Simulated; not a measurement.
A first try at a rigid scan of one bond angle of AsBH4O2, SMILES BO[AsH]O, using the DFT code, driven from Python.

`bend.py`
```python
"""Bending curve of AsBH4O2."""

import warnings

import dft
from ase import Atoms


def main() -> None:
    warnings.simplefilter("ignore", dft.DeckWarning)

    atoms = Atoms(["B", "O", "As", "O", "H", "H", "H", "H"], positions=[
        [-0.2187, 1.6027, -0.0075],
        [0.5584, 0.4519, -0.1668],
        [-0.4236, -0.8806, 0.6516],
        [1.0877, -2.0559, 0.5357],
        [-0.1215, 2.3497, 0.8971],
        [-1.0593, 1.939, -0.8529],
        [-0.9965, -1.3604, -0.68],
        [1.2657, -2.1035, -0.4331],
    ])

    # start the scan from a relaxed geometry
    first = dft.Crystal.molecule_from_ase(atoms).calculation()
    first = first.basis(gaussian="def2-SVP")
    first = first.functional("B3LYP")
    first = first.charge(-1)
    first = first.relax(force_tolerance=0.02, max_steps=30)
    atoms.positions = first.run(threads=1).report["positions_ang"]

    rows = []
    for angle in [85, 95, 105, 115, 125, 140, 160]:
        bent = atoms.copy()
        bent.set_angle(2, 1, 0, angle, indices=[0, 4, 5])
        setup = dft.Crystal.molecule_from_ase(bent).calculation()
        setup = setup.basis(gaussian="def2-SVP")
        setup = setup.functional("B3LYP")
        setup = setup.charge(-1)
        rows.append((angle, setup.run(threads=1).report["free_energy_ev"]))
    floor = min(e for _, e in rows)
    for angle, e in rows:
        print(f"angle As2-O1-B0 = {angle:3d} deg   {1000 * (e - floor):9.1f} meV")


if __name__ == "__main__":
    main()
```

```console
$ python bend.py
angle As2-O1-B0 =  85 deg        89.1 meV
angle As2-O1-B0 =  95 deg         0.0 meV
angle As2-O1-B0 = 105 deg        82.5 meV
angle As2-O1-B0 = 115 deg       254.7 meV
angle As2-O1-B0 = 125 deg       468.9 meV
angle As2-O1-B0 = 140 deg       572.0 meV
angle As2-O1-B0 = 160 deg       558.7 meV
```

No error stopped it. What is wrong with the input all the same?

The fault: the net charge is wrong for this system. The correction:

```diff
--- before
+++ after
@@ -26,4 +26,3 @@
     first = first.functional("B3LYP")
-    first = first.charge(-1)
-    first = first.relax(force_tolerance=0.02, max_steps=30)
+    first = first.relax(force_tolerance=0.02, max_steps=80)
     atoms.positions = first.run(threads=1).report["positions_ang"]
@@ -37,3 +36,2 @@
         setup = setup.functional("B3LYP")
-        setup = setup.charge(-1)
         rows.append((angle, setup.run(threads=1).report["free_energy_ev"]))
```

With that change:

```console
$ python bend.py
angle As2-O1-B0 =  85 deg      1575.7 meV
angle As2-O1-B0 =  95 deg       628.1 meV
angle As2-O1-B0 = 105 deg       192.3 meV
angle As2-O1-B0 = 115 deg        22.9 meV
angle As2-O1-B0 = 125 deg         0.0 meV
angle As2-O1-B0 = 140 deg       105.3 meV
angle As2-O1-B0 = 160 deg       315.2 meV
```

Reading the output:
- The scan is rigid, and the energies are electronic, in a modest basis. The zero is the lowest point of the grid, which needn't be the minimum.
- b3lyp holds the VWN-RPA fit, as in Gaussian; the form of ORCA and Turbomole is b3lyp5.
- Hardware and time: 92 s on 1 thread of Arm Neoverse V1, with other jobs on the host, peak memory 0.27 GiB.

(Lines on the test bed's own set-up are left out of the output.)
